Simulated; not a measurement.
# Sc2BSb3: a trial structure relaxed, part 2 of 2

Aim: relax a trial structure of Sc2BSb3 and see where it ends.

DFT PBE, scalar-relativistic, plane waves, PAW. Earlier steps stand in the parts before.

**4. Spin check on a coarse mesh**

input.yaml

```yaml
crystal:
  lattice:
    - [-2.6808696877, 2.6808696877, 5.7640896536]
    - [2.6808696877, -2.6808696877, 5.7640896536]
    - [2.6808696877, 2.6808696877, -5.7640896536]
  atoms:
    - { symbol: Sc, position: [0.5, 0.0, 0.5], spin: 1.0 }
    - { symbol: Sc, position: [0.0, 0.5, 0.5], spin: 1.0 }
    - { symbol: B, position: [0.5, 0.5, 0.0] }
    - { symbol: Sb, position: [0.0, 0.0, 0.0] }
    - { symbol: Sb, position: [0.75, 0.25, 0.5] }
    - { symbol: Sb, position: [0.25, 0.75, 0.5] }
basis:
  ecutwfc: 420
kpoints:
  mp_grid: { grid: [4, 4, 4] }
hamiltonian:
  xc: pbe
scf:
  occupations: { method: gaussian, width: 0.1 }
  lower_state_search: "off"
output:
  forces: true
  stress: true
  eigenvalues: true
  populations: true
magnetization:
  spin_polarized: true
```

Command:

```bash
dft run input.yaml --threads 1 --pin off --max-ram 2560MiB --backend cpu --events-out ev --progress --plain --runs-dir out
```

What it wrote (excerpt; [...] marks lines left out):

```text
[...]
SCF converged after 19 iterations
Magnetization: -0.0001 μB (35.0000 up, 35.0000 down)
Absolute magnetization: 0.0001 μB (∫|ρ↑−ρ↓|, with the PAW one-centre terms)
Spin contamination: 0.0000 ħ² per cell (⟨S²⟩ above its minimum at these occupations)
Per-site moments (μB) at R_I (Å): [(-7.944590284842787e-6, 1.1058587461762501), (-7.94459028478485e-6, 1.1058587461762501), (-2.7741908267310342e-5, 1.1058587461762501), (-2.259623786868763e-6, 1.1058587461762501), (-3.6673239294176494e-6, 1.188843491055), (-3.66732392938793e-6, 1.188843491055)]
Free energy (F): -23878.690105 eV
[...]
E sigma→0 (E₀):  -23878.673336 eV
Entropy (-TS):   -0.033538 eV (-5.590 meV/atom)
Fermi energy:    7.588954 eV
[...]
--- Forces (eV/Å), atoms counted from 1 ---
  atom   1  Sc     0.00000000     0.00000000     0.00000000
  atom   2  Sc     0.00000000     0.00000000    -0.00000000
  atom   3  B      0.00000000     0.00000000     0.00000000
  atom   4  Sb    -0.00000000     0.00000000     0.00000000
  atom   5  Sb     0.00000000    -0.00000000     0.00000000
  atom   6  Sb     0.00000000     0.00000000     0.00000000
[...]
--- Stress (GPa, compression-positive) ---
       -0.017748       0.000000       0.000000
        0.000000      -0.017748      -0.000000
       -0.000000       0.000000       0.243599
  P = ⅓ Tr σ = 0.0694 GPa (0.694 kbar)
--- Band table (eV; the first three rows and the last of 26) ---
[...]
--- Löwdin populations: 6 sites ---
  site symbol       q [e]    m [muB]
     0     Sc     10.4325    -0.0000
     1     Sc     10.4325    -0.0000
     2      B      3.6330    -0.0000
     3     Sb     15.1690    -0.0000
     4     Sb     15.0791    -0.0000
     5     Sb     15.0791    -0.0000
  spilling = 0.002499 (of n_electrons = 70.000000)
```

Wall time 15 s (1 thread of Intel Xeon 6975P-C (Granite Rapids), shared host); peak memory 0.59 GiB.

Site by site:

```csv
atom,Löwdin electrons
Sc1,10.43
Sc2,10.43
B3,3.63
Sb4,15.17
Sb5,15.08
Sb6,15.08
```

The Löwdin counts miss 0.18 of the 70 electrons, which the atomic orbitals do not span, so they are no charges.

The same cell is solved with trial moments on Sc. The largest site moment that stays is 0.00 μB and the cell's total 0.00 μB. The workflow keeps spin only above 0.25 μB on a site, so the next run goes without spin.

**5. Full relaxation**

The end of the coarse run is made exact in the group found at a tolerance of 0.06 Å and reduced to its primitive cell.

input.yaml

```yaml
crystal:
  lattice:
    - [-2.6808696877, 2.6808696877, 5.7640896536]
    - [2.6808696877, -2.6808696877, 5.7640896536]
    - [2.6808696877, 2.6808696877, -5.7640896536]
  atoms:
    - { symbol: Sc, position: [0.5, 0.0, 0.5] }
    - { symbol: Sc, position: [0.0, 0.5, 0.5] }
    - { symbol: B, position: [0.5, 0.5, 0.0] }
    - { symbol: Sb, position: [0.0, 0.0, 0.0] }
    - { symbol: Sb, position: [0.75, 0.25, 0.5] }
    - { symbol: Sb, position: [0.25, 0.75, 0.5] }
basis:
  ecutwfc: 420
kpoints:
  mp_grid: { grid: [10, 10, 10] }
hamiltonian:
  xc: pbe
scf:
  occupations: { method: gaussian, width: 0.1 }
output:
  forces: true
  stress: true
  eigenvalues: true
relax:
  adjacent_minimum: "off"
  f_tol: 0.01
  max_steps: 80
  cell: { stress_tol: 0.05 }
```

Command:

```bash
dft run input.yaml --threads 1 --pin off --max-ram 2560MiB --backend cpu --events-out ev --progress --plain --runs-dir out
```

What it wrote (excerpt; [...] marks lines left out):

```text
Warning: RAYON_NUM_THREADS=1 ignored (pool sized by the plan → 1); use --threads N
[...]
Pseudopotentials: kind: paw
Pseudopotential: Sc, paw, valence charge 11, recommended cutoff 420 eV (normal), Sc.paw
Pseudopotential: B, paw, valence charge 3, recommended cutoff 420 eV (normal), B.paw
Pseudopotential: Sb, paw, valence charge 15, recommended cutoff 420 eV (normal), Sb.paw
Functional definition: PBE
[...]
Crystal: 6 atoms, lattice volume = 165.707 Å³
Basis set: ecut = 420 eV, 3235 PW (Γ), exchange–correlation on 96×96×96 points (8 copies of the dense FFT grid, shifted against one another)
Bands: 42, of which v1, the nominal top of the filled ones, is band 35 counted from 1 (34 counted from 0)
Symmetry: 16 space group operations
Space group: I4/mmm (ITA 139), of the structure as read, at distance tolerance 5.5e-5 Å
k-points: 102 of 1000
[...]
       -0.000000      -0.000000      -0.039297
  P = ⅓ Tr σ = -0.0338 GPa (-0.338 kbar)
--- Band table (eV; the first three rows and the last of 102) ---
[...]
--- Relaxed structure (3 steps of the walk, 3 accepted, 1 SCFs on fresh bases) ---
  F+E_penalty+E_count = -23878.71339521 eV   max|allowed force component| = 2.602e-18 eV/Å   (the final SCF, on the basis selected at the relaxed cell)
  cell:  # Å, volume = 165.9810 Å³
    - [-2.676181884773367, 2.676181884773367, 5.7938497263640745]
    - [2.676181884773367, -2.676181884773367, 5.7938497263640745]
    - [2.676181884773367, 2.676181884773367, -5.7938497263640745]
  atoms:
    - { symbol: Sc, position: [0.5, 4.907659475639477e-35, 0.5] }
    - { symbol: Sc, position: [1.987987093490502e-35, 0.5, 0.5] }
    - { symbol: B, position: [0.5, 0.5, 5.459368516705533e-35] }
    - { symbol: Sb, position: [2.7346288874789036e-35, 6.978482306523494e-35, 7.555216659913657e-35] }
    - { symbol: Sb, position: [0.7500000000000001, 0.24999999999999997, 0.5000000000000001] }
    - { symbol: Sb, position: [0.24999999999999997, 0.7500000000000001, 0.5000000000000001] }
```

It took 88 s on 1 thread of Intel Xeon 6975P-C (Granite Rapids), shared host; peak memory 0.85 GiB.

Step by step:

```csv
step,energy from step 1 (eV/cell),largest force component (eV/Å),pressure (GPa),volume (Å³)
1,0.0000,0.0000,0.04,165.71
2,-0.0016,0.0000,0.14,165.41
3,-0.0017,0.0000,-0.03,165.98
4,-0.0017,0.0000,-0.03,165.98
```

Step 1 is the start. Step 4 repeats the geometry before it on a plane-wave basis chosen anew for that cell, so its energy need not be comparable with the rows above.

Lengths and angles in the start's conventional setting:

|  | before | after | change |
| --- | --- | --- | --- |
| a (Å) | 5.362 | 5.352 | -0.2 % |
| b (Å) | 5.362 | 5.352 | -0.2 % |
| c (Å) | 11.528 | 11.588 | +0.5 % |
| volume (Å³/atom) | 27.62 | 27.66 | +0.2 % |
| shortest distance (Å) | 2.681 | 2.676 | -0.2 % |
| space group (0.01 Å) | I4/mmm | I4/mmm | same |

The run keeps the 16 symmetry operations of the start, so it could not have lowered the symmetry.

**6. Changed: dispersion d4, hubbard.sites [{species: Sc, l: d, u_eff: 5.0}], hubbard.double_counting fll**

input.yaml

```yaml
crystal:
  lattice:
    - [-2.6761818848, 2.6761818848, 5.7938497264]
    - [2.6761818848, -2.6761818848, 5.7938497264]
    - [2.6761818848, 2.6761818848, -5.7938497264]
  atoms:
    - { symbol: Sc, position: [0.5, 0.0, 0.5] }
    - { symbol: Sc, position: [0.0, 0.5, 0.5] }
    - { symbol: B, position: [0.5, 0.5, 0.0] }
    - { symbol: Sb, position: [0.0, 0.0, 0.0] }
    - { symbol: Sb, position: [0.75, 0.25, 0.5] }
    - { symbol: Sb, position: [0.25, 0.75, 0.5] }
basis:
  ecutwfc: 420
kpoints:
  mp_grid: { grid: [10, 10, 10] }
hamiltonian:
  xc: pbe
  dispersion: d4
  hubbard: { sites: [{ species: Sc, l: d, u_eff: 5.0 }], double_counting: fll }
scf:
  occupations: { method: gaussian, width: 0.1 }
output:
  forces: true
  eigenvalues: true
  stress: true
```

Command:

```bash
dft run input.yaml --threads 1 --pin off --max-ram 2560MiB --backend cpu --events-out ev --progress --plain --runs-dir out
```

What it wrote (excerpt; [...] marks lines left out):

```text
Warning: RAYON_NUM_THREADS=1 ignored (pool sized by the plan → 1); use --threads N
Sc: projections on atomic orbitals take those of the free atom [Ne] 3s2 3p6 3d1 4s2, of charge +0.00 (hamiltonian.pseudopotentials.projection_atoms); the dataset's partial waves leave at most 3.7e-7 of an orbital's norm unspanned inside its sphere
B: projections on atomic orbitals take those of the free atom [He] 2s2 2p1, of charge +0.00 (hamiltonian.pseudopotentials.projection_atoms); the dataset's partial waves leave at most 3.0e-9 of an orbital's norm unspanned inside its sphere
Sb: projections on atomic orbitals take those of the free atom [Kr] 4d10 5s2 5p3, of charge +0.00 (hamiltonian.pseudopotentials.projection_atoms); the dataset's partial waves leave at most 3.6e-6 of an orbital's norm unspanned inside its sphere
[...]
Pseudopotentials: kind: paw
Pseudopotential: Sc, paw, valence charge 11, recommended cutoff 420 eV (normal), Sc.paw
Pseudopotential: B, paw, valence charge 3, recommended cutoff 420 eV (normal), B.paw
[...]
WARN: dispersion: an atom stands within reach of a switch of its C6 between two reference coordination numbers of its element: through that C6 alone, e_disp changes by 0.025 eV or more while the distances to its neighbours run over a stretch of 0.05 Å that contains this geometry (sites [...]
SCF converged after 11 iterations
Free energy (F): -23874.248255 eV
[...]
E sigma→0 (E₀):  -23874.239829 eV
Entropy (-TS):   -0.016852 eV (-2.809 meV/atom)
Fermi energy:    7.851023 eV
[...]
--- Forces (eV/Å), atoms counted from 1 ---
  atom   1  Sc     0.00000000     0.00000000     0.00000000
  atom   2  Sc     0.00000000     0.00000000     0.00000000
  atom   3  B      0.00000000     0.00000000     0.00000000
  atom   4  Sb    -0.00000000     0.00000000     0.00000000
  atom   5  Sb     0.00000000     0.00000000     0.00000000
  atom   6  Sb     0.00000000     0.00000000     0.00000000
[...]
--- Stress (GPa, compression-positive) ---
        2.791528       0.000000       0.000000
        0.000000       2.791528       0.000000
        0.000000       0.000000       2.374999
  P = ⅓ Tr σ = 2.6527 GPa (26.527 kbar)
--- Band table (eV; the first three rows and the last of 102) ---
[...]
Occupation matrices written to <dir>
```

Run time: 41 s. Hardware: 1 thread of Intel Xeon 6975P-C (Granite Rapids), shared host; peak memory 1.3 GiB.

| run | ending | energy change | pressure (GPa) | gap (eV) | force (eV/Å) | cycles | time |
| --- | --- | --- | --- | --- | --- | --- | --- |
| step 5 | converged | 0 | 0.0 | 0.00 | 0.00 | - | 88 s |
| variant | converged | +744.2 meV/atom (U changed: no physical gain or loss) (offset of the dispersion model) | 2.7 | 0.00 | 0.00 | 11 | 41 s |

Changing the dispersion term and Hubbard U moves the energy by +744.2 meV/atom, and the pressure goes from 0.0 to 2.7 GPa. The U term adds an energy of its own, so the shift says nothing about which run is better.

**7. Outcome**

This closing draws on all 2 parts. Changes of volume or cell count from the first structure of part 1.

```
                              quantity                                                                       value
symmetry at the end (tolerance 0.05 Å)                                                space group I4/mmm (No. 139)
                     conventional cell  a = 5.352 Å, b = 5.352 Å, c = 11.588 Å, α = 90.00°, β = 90.00°, γ = 90.00°
                                volume                                                               27.66 Å³/atom
              energy over the elements                                                               +0.38 eV/atom
                       gap on the mesh                                                                none (metal)
```

The space group I4/mmm (No. 139) is kept, and the volume per atom grows by 63.4 % from the first guess. With a positive formation energy it can't be a ground state. No finished test with a distortion of lower symmetry is shown, so the end may be a saddle point. Spin-orbit coupling is left out for Sb. Other magnetic orders were not searched.
